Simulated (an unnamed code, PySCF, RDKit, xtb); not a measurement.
# [CH3AlFO2]+: from the formula to a structure, part 2 of 3

Only the formula [CH3AlFO2]+ is given (charge +1). Aim: find the structure of lowest free energy at 400 K, then its properties.

xtb, the unnamed code and PySCF; isolated molecules. The steps go on from the part before.

## Step 6: The relaxed candidates

```tsv
label	spin	r2SCAN-D4/def2-SVP (kcal/mol)	B3LYP-D3(BJ)/6-311G**, relaxed (kcal/mol)	time
c360a	singlet	0.0	0.0	64 s
c669a	singlet	11.3	8.0	36 s
c550b	singlet	18.5	8.8	21 s
c549a	singlet	9.6	10.6	47 s
c935a	singlet	10.4	12.9	21 s
```

c360a: Bond lengths: Al2–F3 1.633 Å, C1–O4 1.228 Å, Al2–O4 1.830 Å, Al2–O5 1.648 Å, C1–H6 1.096 Å, C1–H7 1.094 Å, O5–H8 0.959 Å. Angles: F3–Al2–O4 107.6°, F3–Al2–O5 145.4°, O4–Al2–O5 107.0°, C1–O4–Al2 153.8°, O4–C1–H6 121.0°, O4–C1–H7 118.8°, Al2–O5–H8 136.4°, H6–C1–H7 120.2°.

c669a: Bond lengths: Al2–F3 1.676 Å, C1–O4 1.275 Å, C1–O5 1.262 Å, Al2–O5 1.823 Å, O4–H6 0.989 Å, C1–H7 1.089 Å, Al2–H8 1.536 Å. Angles: F3–Al2–O5 98.5°, O4–C1–O5 125.7°, C1–O5–Al2 132.3°, F3–Al2–H8 138.6°, O5–Al2–H8 122.9°, C1–O4–H6 113.4°, O4–C1–H7 115.2°, O5–C1–H7 119.1°.

c550b: Bond lengths: C1–Al2 2.204 Å, Al2–F3 1.655 Å, C1–O4 1.115 Å, Al2–O5 1.907 Å, Al2–H6 1.543 Å, O5–H7 0.970 Å, O5–H8 0.971 Å. Angles: C1–Al2–F3 94.6°, C1–Al2–O5 97.8°, F3–Al2–O5 99.3°, Al2–C1–O4 176.1°, C1–Al2–H6 107.5°, F3–Al2–H6 139.5°, O5–Al2–H6 110.4°, Al2–O5–H7 126.8°, Al2–O5–H8 120.8°, H7–O5–H8 109.8°.

c549a: Bond lengths: Al2–F3 1.644 Å, C1–O4 1.241 Å, Al2–O4 1.840 Å, C1–O5 1.286 Å, C1–H6 1.093 Å, O5–H7 0.973 Å, Al2–H8 1.538 Å. Angles: F3–Al2–O4 106.5°, C1–O4–Al2 141.5°, O4–C1–O5 120.3°, F3–Al2–H8 138.2°, O4–Al2–H8 115.3°, O4–C1–H6 119.5°, O5–C1–H6 120.3°, C1–O5–H7 113.9°.

## Step 7: Are they minima? Harmonic frequencies

The lowest few in one piece go on as finalists (c549a, c935a drop out). Harmonic vibrations at B3LYP-D3(BJ)/6-311G** test each finalist and give the zero-point energy and the thermal terms. The first, c360a:

Contents of input.yaml:

```yaml
crystal:
  periodic: [false, false, false]
  atoms:
    - {symbol: C, position_ang: [0.675472, 2.556496, 0.496982]}
    - {symbol: Al, position_ang: [-1.955258, 1.167863, 0.295758]}
    - {symbol: F, position_ang: [-2.908747, 1.976863, -0.755054]}
    - {symbol: O, position_ang: [-0.496714, 2.217713, 0.639077]}
    - {symbol: O, position_ang: [-1.767077, -0.217730, 1.167652]}
    - {symbol: H, position_ang: [1.323958, 2.053819, -0.229034]}
    - {symbol: H, position_ang: [1.064879, 3.375143, 1.109734]}
    - {symbol: H, position_ang: [-2.289549, -1.000885, 1.348660]}
basis:
  gaussian:
    orbitals: 6-311G_st__st_-spherical.json
scf:
  lower_state_search: "off"
phonons: {}
hamiltonian:
  xc: {name: B3LYP}
  dispersion: d3bj
total_charge: 1
```

The basis set 6-311G** is read from a file made from the Basis Set Exchange's data (not shown).

Run with:

```sh
$ dft run input.yaml --threads 2 --pin off --max-ram 4350MiB --events-out events.jsonl --progress --plain --runs-dir runs
```

Output (excerpt; [...] marks lines left out):

```text
Warning: RAYON_NUM_THREADS=2 ignored (pool sized by the plan → 2); use --threads N
Functional definition: B3LYP
  name "B3LYP"
[...]
1011 factors; their error is unknown
[...]
mean field -14492.69327390 eV, -532.5966543154 hartree, gradient 5.2e-6 eV, S^2 0.000000; 0 other end points of the search recorded, 0 dependent functions left out
[...]
reference -14492.69355984 eV, -532.5966648235 hartree; 23, 23 occupied and 93, 93 virtual orbitals, 1011 factors
[...]
Atom 6 at     1.064879     3.375143     1.109734 Å, force     0.000057     0.000007    -0.000067 eV/Å
Atom 7 at    -2.289549    -1.000885     1.348660 Å, force     0.000746     0.000432     0.000338 eV/Å
Dipole moment:     0.979499     0.116604     0.203918 e Å
Vibrations: 51.42 107.55 173.30 207.05 257.05 341.00 369.75 502.31 528.71 805.47 1091.83 1244.11 1255.33 1529.75 1748.65 3035.81 3165.29 3932.14 cm⁻¹, zero-point energy 1.261324 eV
Checks for a lower state left out: stability, starts, cluster_reference, orbital_swaps, neighbouring_geometries, increment
```

Wall time 74 s (2 threads of Arm Neoverse V1, shared host).

## Step 8: Zero-point energy and free-energy terms

At 400 K and 1 atm, ideal gas, rigid rotor and harmonic oscillator:

```tsv
label	SMILES	spin	point group	lowest mode (cm⁻¹)	zero-point (kcal/mol)	G − E (kcal/mol)
c360a	[CH2+][O][Al]([OH])[F]	singlet	C1	51	29.1	-0.4
c669a	O[CH+][O][AlH][F]	singlet	Cs	132	29.2	2.5
c550b	[O][C][AlH]([OH2])[F] ‡	singlet	C1	83	26.9	-2.6
```

Chiral structures get −RT ln 2 for their mirror image.

‡ marks the bonded skeleton alone, with all bonds drawn single: no Lewis structure was assigned that passes a check against the bond lengths.

## Step 9: Last filter: a higher level

Single points at CCSD(T)/def2-SVP + MP2/def2-TZVPP - MP2/def2-SVP on the refined geometries decide the order.

c360a, CCSD(T)/def2-SVP:

input.yaml: that of step 7 with these lines changed.

```diff
@@ -12,10 +12,4 @@
 basis:
-  gaussian:
-    orbitals: 6-311G_st__st_-spherical.json
-scf:
-  lower_state_search: "off"
-phonons: {}
-hamiltonian:
-  xc: {name: B3LYP}
-  dispersion: d3bj
+  gaussian: {orbitals: def2-SVP}
 total_charge: 1
+correlation: {method: ccsd_t, frozen_orbitals: {H: 0, F: 1, Al: 5, O: 1, C: 1}}
```

Run with:

```sh
$ dft run input.yaml --threads 2 --pin off --max-ram 4350MiB --events-out events.jsonl --progress --plain --runs-dir runs
```

Output (excerpt; [...] marks lines left out):

```text
Warning: RAYON_NUM_THREADS=2 ignored (pool sized by the plan → 2); use --threads N
Functional definition: HF
  name "HF"
[...]
842 factors; integrals over basis functions are off by at most 1.1e-3 eV
[...]
mean field -14429.96960228 eV, -530.2916018992 hartree, gradient 1.4e-6 eV, S^2 0.000000; 0 other end points of the search recorded, 0 dependent functions left out
9 core orbitals not correlated: weight in the atoms' cores, before any rotation towards them, 1.000 or more for the frozen orbitals, at most 0.000 for the correlated occupied ones
reference -14429.96960228 eV, -530.2916018992 hartree; 14, 14 occupied and 66, 66 virtual orbitals, 842 factors
second order -19.74558824 eV of doubles, -0.00000000 eV of singles
cycle   1  -19.75122813 eV  change   -5.6e-3 eV  update   1.2e-1
[...]
cycle  11  -20.38015649 eV  change    1.8e-5 eV  update   7.1e-6
perturbative correction -0.44811050 eV, -0.0164677571 hartree
Total energy: -14450.79786927 eV, -531.0570265929 hartree
```

Run time: 5.7 s. Hardware: 2 threads of Arm Neoverse V1, shared host.

## Step 10: c360a at MP2/def2-TZVPP

Contents of input.yaml:

```yaml
crystal:
  periodic: [false, false, false]
  atoms:
    - symbol: C
      position_ang: [0.675472, 2.556496, 0.496982]
    - symbol: Al
      position_ang: [-1.955258, 1.167863, 0.295758]
    - symbol: F
      position_ang: [-2.908747, 1.976863, -0.755054]
    - symbol: O
      position_ang: [-0.496714, 2.217713, 0.639077]
    - symbol: O
      position_ang: [-1.767077, -0.217730, 1.167652]
    - symbol: H
      position_ang: [1.323958, 2.053819, -0.229034]
    - symbol: H
      position_ang: [1.064879, 3.375143, 1.109734]
    - symbol: H
      position_ang: [-2.289549, -1.000885, 1.348660]
basis:
  gaussian: {orbitals: def2-TZVPP}
correlation: {method: mp2, frozen_orbitals: {H: 0, F: 1, Al: 5, O: 1, C: 1}}
total_charge: 1
```

Run with:

```sh
$ dft run input.yaml --threads 2 --pin off --max-ram 4350MiB --events-out events.jsonl --progress --plain --runs-dir runs
```

Output (excerpt; [...] marks lines left out):

```text
Warning: RAYON_NUM_THREADS=2 ignored (pool sized by the plan → 2); use --threads N
[... 2 set-up lines as earlier in the session ...]
[...]
1294 factors; integrals over basis functions are off by at most 7.6e-4 eV
[...]
mean field -14442.24932541 eV, -530.7428734007 hartree, gradient 4.3e-6 eV, S^2 0.000000; 0 other end points of the search recorded, 0 dependent functions left out
9 core orbitals not correlated: weight in the atoms' cores, before any rotation towards them, 1.000 or more for the frozen orbitals, at most 0.000 for the correlated occupied ones
reference -14442.24932541 eV, -530.7428734007 hartree; 14, 14 occupied and 185, 185 virtual orbitals, 1294 factors
second order -25.26809510 eV of doubles, -0.00000000 eV of singles
Total energy: -14467.51742052 eV, -531.6714587685 hartree
```

Wall time 3.9 s (2 threads of Arm Neoverse V1, shared host).

## Step 11: c669a at CCSD(T)/def2-SVP

Contents of input.yaml:

```yaml
crystal:
  periodic: [false, false, false]
  atoms:
    - symbol: C
      position_ang: [-0.672327, 0.823493, 0.652647]
    - symbol: Al
      position_ang: [-2.644108, -0.465882, -0.916869]
    - symbol: F
      position_ang: [-2.583210, 1.034806, -1.660782]
    - symbol: O
      position_ang: [-0.682224, 1.939389, 0.036670]
    - symbol: O
      position_ang: [-1.387682, -0.178262, 0.372626]
    - symbol: H
      position_ang: [-1.323703, 1.966394, -0.715952]
    - symbol: H
      position_ang: [0.023996, 0.760185, 1.487854]
    - symbol: H
      position_ang: [-3.399652, -1.795035, -1.064782]
basis:
  gaussian: {orbitals: def2-SVP}
total_charge: 1
correlation: {method: ccsd_t, frozen_orbitals: {H: 0, F: 1, Al: 5, O: 1, C: 1}}
```

Run with:

```sh
$ dft run input.yaml --threads 2 --pin off --max-ram 4350MiB --events-out events.jsonl --progress --plain --runs-dir runs
```

Output (excerpt; [...] marks lines left out):

```text
Warning: RAYON_NUM_THREADS=2 ignored (pool sized by the plan → 2); use --threads N
[... 2 set-up lines as earlier in the session ...]
[...]
842 factors; integrals over basis functions are off by at most 1.2e-3 eV
[...]
mean field -14429.43446812 eV, -530.2719360814 hartree, gradient 2.4e-6 eV, S^2 0.000000; 0 other end points of the search recorded, 0 dependent functions left out
9 core orbitals not correlated: weight in the atoms' cores, before any rotation towards them, 1.000 or more for the frozen orbitals, at most 0.000 for the correlated occupied ones
reference -14429.43446812 eV, -530.2719360814 hartree; 14, 14 occupied and 66, 66 virtual orbitals, 842 factors
second order -19.79880322 eV of doubles, -0.00000000 eV of singles
cycle   1  -19.77897810 eV  change    2.0e-2 eV  update   1.2e-1
[...]
cycle   9  -20.42940016 eV  change   -6.0e-6 eV  update   3.1e-5
perturbative correction -0.49816948 eV, -0.0183073907 hartree
Total energy: -14450.36203776 eV, -531.0410100805 hartree
```

It took 5.1 s on 2 threads of Arm Neoverse V1, shared host.

## Step 12: Free energies and the winner

Energies in kcal/mol from c360a; G adds the thermal terms to the CCSD(T)/def2-SVP + MP2/def2-TZVPP - MP2/def2-SVP energy. The columns left of the relaxed level are at the tight-binding geometries.

```tsv
label	SMILES	spin	GFN2-xTB	HF/STO-3G	r2SCAN-D4/def2-SVP	B3LYP-D3(BJ)/6-311G**	HF/def2-SVP	MP2/def2-SVP	CCSD(T)/def2-SVP + MP2/def2-TZVPP - MP2/def2-SVP	G	share at equilibrium	T1
c360a	[CH2+][O][Al]([OH])[F]	singlet	0.0	0.0	0.0	0.0	0.0	0.0	0.0	0.0	100.0 %	0.018
c550b	[O][C][AlH]([OH2])[F] ‡	singlet	27.5	-16.5	18.5	8.8	11.0	4.6	10.5	8.3	< 0.1 %	0.015
c669a	O[CH+][O][AlH][F]	singlet	-3.9	-0.4	11.3	8.0	12.3	11.1	15.3	18.2	< 0.1 %	0.017
```

‡ marks the bonded skeleton alone, with all bonds drawn single: no Lewis structure was assigned that passes a check against the bond lengths.

Lowest found: c360a, `[CH2+][O][Al]([OH])[F]`, a singlet of point group C1. Bond lengths: Al2–F3 1.633 Å, C1–O4 1.228 Å, Al2–O4 1.830 Å, Al2–O5 1.648 Å, C1–H6 1.096 Å, C1–H7 1.094 Å, O5–H8 0.959 Å. Angles: F3–Al2–O4 107.6°, F3–Al2–O5 145.4°, O4–Al2–O5 107.0°, C1–O4–Al2 153.8°, O4–C1–H6 121.0°, O4–C1–H7 118.8°, Al2–O5–H8 136.4°, H6–C1–H7 120.2°.

```xyz
8

C     0.6755    2.5565    0.4970
Al   -1.9553    1.1679    0.2958
F    -2.9087    1.9769   -0.7551
O    -0.4967    2.2177    0.6391
O    -1.7671   -0.2177    1.1677
H     1.3240    2.0538   -0.2290
H     1.0649    3.3751    1.1097
H    -2.2895   -1.0009    1.3487
```

## Step 13: Density, orbitals and dipole (PBE0/def2-TZVPD)

Contents of input.yaml:

```yaml
crystal:
  periodic: [false, false, false]
  atoms:
    - {symbol: C, position_ang: [0.675472, 2.556496, 0.496982]}
    - {symbol: Al, position_ang: [-1.955258, 1.167863, 0.295758]}
    - {symbol: F, position_ang: [-2.908747, 1.976863, -0.755054]}
    - {symbol: O, position_ang: [-0.496714, 2.217713, 0.639077]}
    - {symbol: O, position_ang: [-1.767077, -0.217730, 1.167652]}
    - {symbol: H, position_ang: [1.323958, 2.053819, -0.229034]}
    - {symbol: H, position_ang: [1.064879, 3.375143, 1.109734]}
    - {symbol: H, position_ang: [-2.289549, -1.000885, 1.348660]}
basis:
  gaussian:
    orbitals: def2-TZVPD
total_charge: 1
hamiltonian:
  xc: pbe0
output: {forces: true, orbitals: {seedname: orbitals}}
```

Run with:

```sh
$ dft run input.yaml --threads 2 --pin off --max-ram 4350MiB --events-out events.jsonl --progress --plain --runs-dir runs
```

Output (excerpt; [...] marks lines left out):

```text
Warning: RAYON_NUM_THREADS=2 ignored (pool sized by the plan → 2); use --threads N
Functional definition: PBE0
  name "PBE0"
[...]
1186 factors; their error is unknown
[...]
mean field -14482.22417443 eV, -532.2119220063 hartree, gradient 5.9e-5 eV, S^2 0.000000; 0 other end points of the search recorded, 0 dependent functions left out
[...]
reference -14482.22421695 eV, -532.2119235688 hartree; 23, 23 occupied and 204, 204 virtual orbitals, 1186 factors
[...]
Atom 3 at    -0.496714     2.217713     0.639077 Å, force     0.244543    -0.020037    -0.095692 eV/Å
Atom 4 at    -1.767077    -0.217730     1.167652 Å, force    -0.065943     0.310728    -0.206031 eV/Å
Atom 5 at     1.323958     2.053819    -0.229034 Å, force    -0.000257    -0.004279    -0.006742 eV/Å
Atom 6 at     1.064879     3.375143     1.109734 Å, force    -0.004983     0.014924     0.016875 eV/Å
Atom 7 at    -2.289549    -1.000885     1.348660 Å, force     0.014829     0.095219    -0.046323 eV/Å
Dipole moment:     0.992189     0.153886     0.208829 e Å
```

Run time: 7.8 s. Hardware: 2 threads of Arm Neoverse V1, shared host.

## Step 14: Frequencies after a tight-binding relaxation (GFN2-xTB)

Contents of start.xyz:

```xyz
8
c360a
C      0.675472     2.556496     0.496982
Al    -1.955258     1.167863     0.295758
F     -2.908747     1.976863    -0.755054
O     -0.496714     2.217713     0.639077
O     -1.767077    -0.217730     1.167652
H      1.323958     2.053819    -0.229034
H      1.064879     3.375143     1.109734
H     -2.289549    -1.000885     1.348660
```

Run with:

```sh
$ xtb start.xyz --gfn 2 --ohess tight --chrg 1
```

Output (excerpt; [...] marks lines left out):

```text
[...]
         ::                     SUMMARY                     ::
         :::::::::::::::::::::::::::::::::::::::::::::::::::::
         :: total energy             -17.280620119998 Eh    ::
         :: gradient norm              0.000184907287 Eh/a0 ::
         :: HOMO-LUMO gap              3.222782848227 eV    ::
         ::.................................................::
         :: SCC energy               -17.410184555418 Eh    ::
         :: -> isotropic ES            0.182297422615 Eh    ::
         :: -> anisotropic ES         -0.006292312177 Eh    ::
         :: -> anisotropic XC         -0.000856092220 Eh    ::
         :: -> dispersion             -0.002833182542 Eh    ::
         :: repulsion energy           0.129564435420 Eh    ::
         :: add. restraining           0.000000000000 Eh    ::
         :: total charge               1.000000000000 e     ::
         :::::::::::::::::::::::::::::::::::::::::::::::::::::
[...]
          | TOTAL ENERGY              -17.280620119998 Eh   |
          | TOTAL ENTHALPY            -17.229105470964 Eh   |
          | TOTAL FREE ENERGY         -17.268422647934 Eh   |
          | GRADIENT NORM               0.000184971465 Eh/α |
[...]
```

## Step 15: Electronic excitations (TD-PBE0/def2-SVPD)

An in-house driver calls PySCF's response routines at TD-PBE0/def2-SVPD; it has no typed input.

Output:

```text
coarse grid: 7832 points
cycle   1  E = -531.5159324214  dE =  7.770e-01  |g| = 1.000e+00  |ddm| = 3.532e+00
cycle   2  E = -531.0485486037  dE =  4.674e-01  |g| = 1.844e+00  |ddm| = 2.593e+00
cycle   3  E = -531.7085702135  dE = -6.600e-01  |g| = 1.001e-01  |ddm| = 1.707e+00
cycle   4  E = -531.7092126266  dE = -6.424e-04  |g| = 9.596e-02  |ddm| = 1.860e-01
cycle   5  E = -531.7107702400  dE = -1.558e-03  |g| = 8.191e-03  |ddm| = 7.292e-02
cycle   6  E = -531.7107774314  dE = -7.191e-06  |g| = 5.264e-03  |ddm| = 9.573e-03
cycle   7  E = -531.7107822497  dE = -4.818e-06  |g| = 1.406e-03  |ddm| = 5.405e-03
final grid: 73240 points
cycle   8  E = -531.7939258097  dE = -1.273e-05  |g| = 9.170e-03  |ddm| = 3.420e-02
cycle   9  E = -531.7938960488  dE =  2.976e-05  |g| = 1.556e-02  |ddm| = 2.186e-02
cycle  10  E = -531.7939416667  dE = -4.562e-05  |g| = 8.466e-04  |ddm| = 1.408e-02
cycle  11  E = -531.7939417929  dE = -1.262e-07  |g| = 3.140e-04  |ddm| = 9.028e-04
cycle  12  E = -531.7939418092  dE = -1.632e-08  |g| = 7.976e-05  |ddm| = 3.195e-04
cycle  13  E = -531.7939418105  dE = -1.314e-09  |g| = 2.085e-05  |ddm| = 9.496e-05
cycle  14  E = -531.7939418106  dE = -6.196e-11  |g| = 1.080e-05  |ddm| = 2.305e-05
converged SCF energy = -531.7939418106

Static polarisability (au): isotropic 34.761, principal 29.538 32.474 42.272

Singlet excitations
state   eV       nm        f      main configurations
  1   4.6915    264.3   0.00023   H-2->L 0.69, H->L 0.29
  2   5.1417    241.1   0.00181   H->L 0.71, H-2->L 0.28
  3   5.3622    231.2   0.00584   H-1->L 0.98
  4   6.9722    177.8   0.01240   H-3->L 0.98
  5   7.0036    177.0   0.03608   H->L+1 0.94
  6   7.0478    175.9   0.00382   H-4->L 0.94
  7   7.4410    166.6   0.04859   H-1->L+1 0.94
  8   8.2344    150.6   0.01486   H-5->L 0.99

Triplet excitations (Tamm-Dancoff, eV): 4.0645 5.0628 5.2927
```

The roots found:

```tsv
excited state	energy (eV)	strength
1	4.691	0.0002
2	5.142	0.0018
3	5.362	0.0058
4	6.972	0.0124
5	7.004	0.0361
6	7.048	0.0038
7	7.441	0.0486
8	8.234	0.0149
```

## Step 16: NMR shieldings (GIAO PBE0/pcSseg-1)

An in-house driver calls PySCF's response routines at GIAO PBE0/pcSseg-1; it has no typed input.

Output:

```text
coarse grid: 7832 points
cycle   1  E = -531.7739642698  dE =  8.210e-01  |g| = 1.068e+00  |ddm| = 2.599e+00
cycle   2  E = -531.3104813980  dE =  4.635e-01  |g| = 1.908e+00  |ddm| = 1.529e+00
cycle   3  E = -531.9769784587  dE = -6.665e-01  |g| = 1.126e-01  |ddm| = 1.040e+00
cycle   4  E = -531.9779585472  dE = -9.801e-04  |g| = 1.039e-01  |ddm| = 1.075e-01
cycle   5  E = -531.9796099000  dE = -1.651e-03  |g| = 1.071e-02  |ddm| = 4.891e-02
cycle   6  E = -531.9796217105  dE = -1.181e-05  |g| = 6.611e-03  |ddm| = 7.219e-03
cycle   7  E = -531.9796286917  dE = -6.981e-06  |g| = 1.840e-03  |ddm| = 3.742e-03
final grid: 73240 points
cycle   8  E = -532.0343569877  dE = -1.581e-05  |g| = 1.028e-02  |ddm| = 1.202e-02
cycle   9  E = -532.0343241783  dE =  3.281e-05  |g| = 1.708e-02  |ddm| = 1.246e-02
cycle  10  E = -532.0343750379  dE = -5.086e-05  |g| = 9.653e-04  |ddm| = 7.902e-03
cycle  11  E = -532.0343751879  dE = -1.500e-07  |g| = 3.486e-04  |ddm| = 6.310e-04
cycle  12  E = -532.0343752066  dE = -1.871e-08  |g| = 8.346e-05  |ddm| = 1.802e-04
cycle  13  E = -532.0343752079  dE = -1.346e-09  |g| = 2.453e-05  |ddm| = 5.334e-05
cycle  14  E = -532.0343752080  dE = -8.561e-11  |g| = 1.078e-05  |ddm| = 1.629e-05
converged SCF energy = -532.0343752080

GIAO shielding tensors (ppm)
atom      isotropic    diamagn.    paramagn.     s11        s22        s33       span
  0 C      -56.081     252.529    -308.609   -191.676    -89.616    113.051    304.727
  1 Al     512.366     792.745    -280.379    433.313    441.667    662.120    228.807
  2 F      366.122     465.808     -99.686    313.318    329.974    455.075    141.757
  3 O     -165.104     396.244    -561.348   -627.749   -257.227    389.664   1017.413
  4 O      324.680     388.045     -63.365    297.887    311.726    364.426     66.539
  5 H       21.596      29.780      -8.184     19.500     20.813     24.476      4.976
  6 H       21.479      23.885      -2.406     19.744     20.923     23.769      4.025
  7 H       27.782      29.400      -1.618     19.678     20.413     43.256     23.579
```

Isotropic shieldings, averaged over atoms that the bond graph makes equivalent (absolute, not shifts):

```tsv
atoms	shielding (ppm)
C1	-56.1
Al2	512.4
F3	366.1
O4	-165.1
O5	324.7
H6, H7	21.54
H8	27.78
```

## Step 17: One electron fewer at the same geometry (PBE0/def2-TZVPD)

input.yaml: that of step 13 with these lines changed.

```diff
@@ -14,5 +14,7 @@
     orbitals: def2-TZVPD
-total_charge: 1
+total_charge: 2
+magnetization:
+  spin_polarized: true
+  initial_magnetization: 1
 hamiltonian:
-  xc: pbe0
-output: {forces: true, orbitals: {seedname: orbitals}}
+  xc: {name: PBE0}
```

Run with:

```sh
$ dft run input.yaml --threads 2 --pin off --max-ram 4350MiB --events-out events.jsonl --progress --plain --runs-dir runs
```

Output (excerpt; [...] marks lines left out):

```text
Warning: RAYON_NUM_THREADS=2 ignored (pool sized by the plan → 2); use --threads N
[... 2 set-up lines as earlier in the session ...]
[...]
1186 factors; their error is unknown
[...]
mean field -14464.92305244 eV, -531.5761175001 hartree, gradient 1.2e-5 eV, S^2 0.758702; 7 other end points of the search recorded, 0 dependent functions left out
reference -14464.92309174 eV, -531.5761189443 hartree; 23, 22 occupied and 204, 205 virtual orbitals, 1186 factors
Total energy: -14464.92309174 eV, -531.5761189443 hartree
```

It took 35 s on 2 threads of Arm Neoverse V1, shared host; peak memory 0.93 GiB.

Difference from the parent: 17.30 eV.

[end of part 2 of 3]
